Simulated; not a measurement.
# A free layer of LuIBr

Program: an electronic-structure code. Level of theory: DFT PBE+D3(BJ), scalar-relativistic, plane waves, PAW. These are calculated values, not measurements.

## Step 1: The system as given

It takes space group P3m1 (No. 156, trigonal). Conventional cell: a = 4.094 Å, b = 4.094 Å, c = 32.000 Å, α = 90.00°, β = 90.00°, γ = 120.00°. Lu (site symmetry 3m) has 3 Br at 3.02 Å and 3 I at 3.02 Å as nearest neighbours. Around Br (site symmetry 3m) lie 3 Lu at 3.02 Å. I (site symmetry 3m) has 3 Lu at 3.02 Å as nearest neighbours.

Structure file:

```
Lu Br I
1.0
     4.09386    0.00000    0.00000
    -2.04693    3.54539    0.00000
     0.00000    0.00000   32.00000
Lu Br I
1 1 1
Direct
  0.00000 0.00000 0.50000
  0.33333 0.66667 0.55884
  0.33333 0.66667 0.44116
```

## Step 2: Quick check of gap and forces

Along c the cell is not periodic, so the sheet has no images above or below.

input.yaml reads:

```yaml
crystal:
  lattice:
    - [4.09386384, 0.0, 0.0]
    - [-2.04693192, 3.5453900851, 0.0]
    - [0.0, 0.0, 32.0]
  atoms:
    - { symbol: Lu, position: [0.0, 0.0, 0.5], spin: 1.0 }
    - { symbol: Br, position: [0.3333333333, 0.6666666667, 0.558840062] }
    - { symbol: I, position: [0.3333333333, 0.6666666667, 0.441159938] }
  periodic: [true, true, false]
basis:
  ecutwfc: 420
kpoints:
  mp_grid: { grid: [6, 6, 1] }
hamiltonian:
  xc: pbe
  dispersion: d3bj
scf:
  occupations: { method: gaussian, width: 0.1 }
  lower_state_search: "off"
output:
  forces: true
  stress: true
  eigenvalues: true
  populations: true
magnetization:
  spin_polarized: true
```

Command:

```console
> dft run input.yaml --threads 4 --pin off --max-ram 10240MiB --backend cpu --events-out ev --progress --plain --runs-dir out
```

What time and memory should one allow on 4 threads of Intel Xeon at 2.50GHz (Skylake/Cascade Lake), shared host?

About 48 s, with a peak of 0.92 GiB.
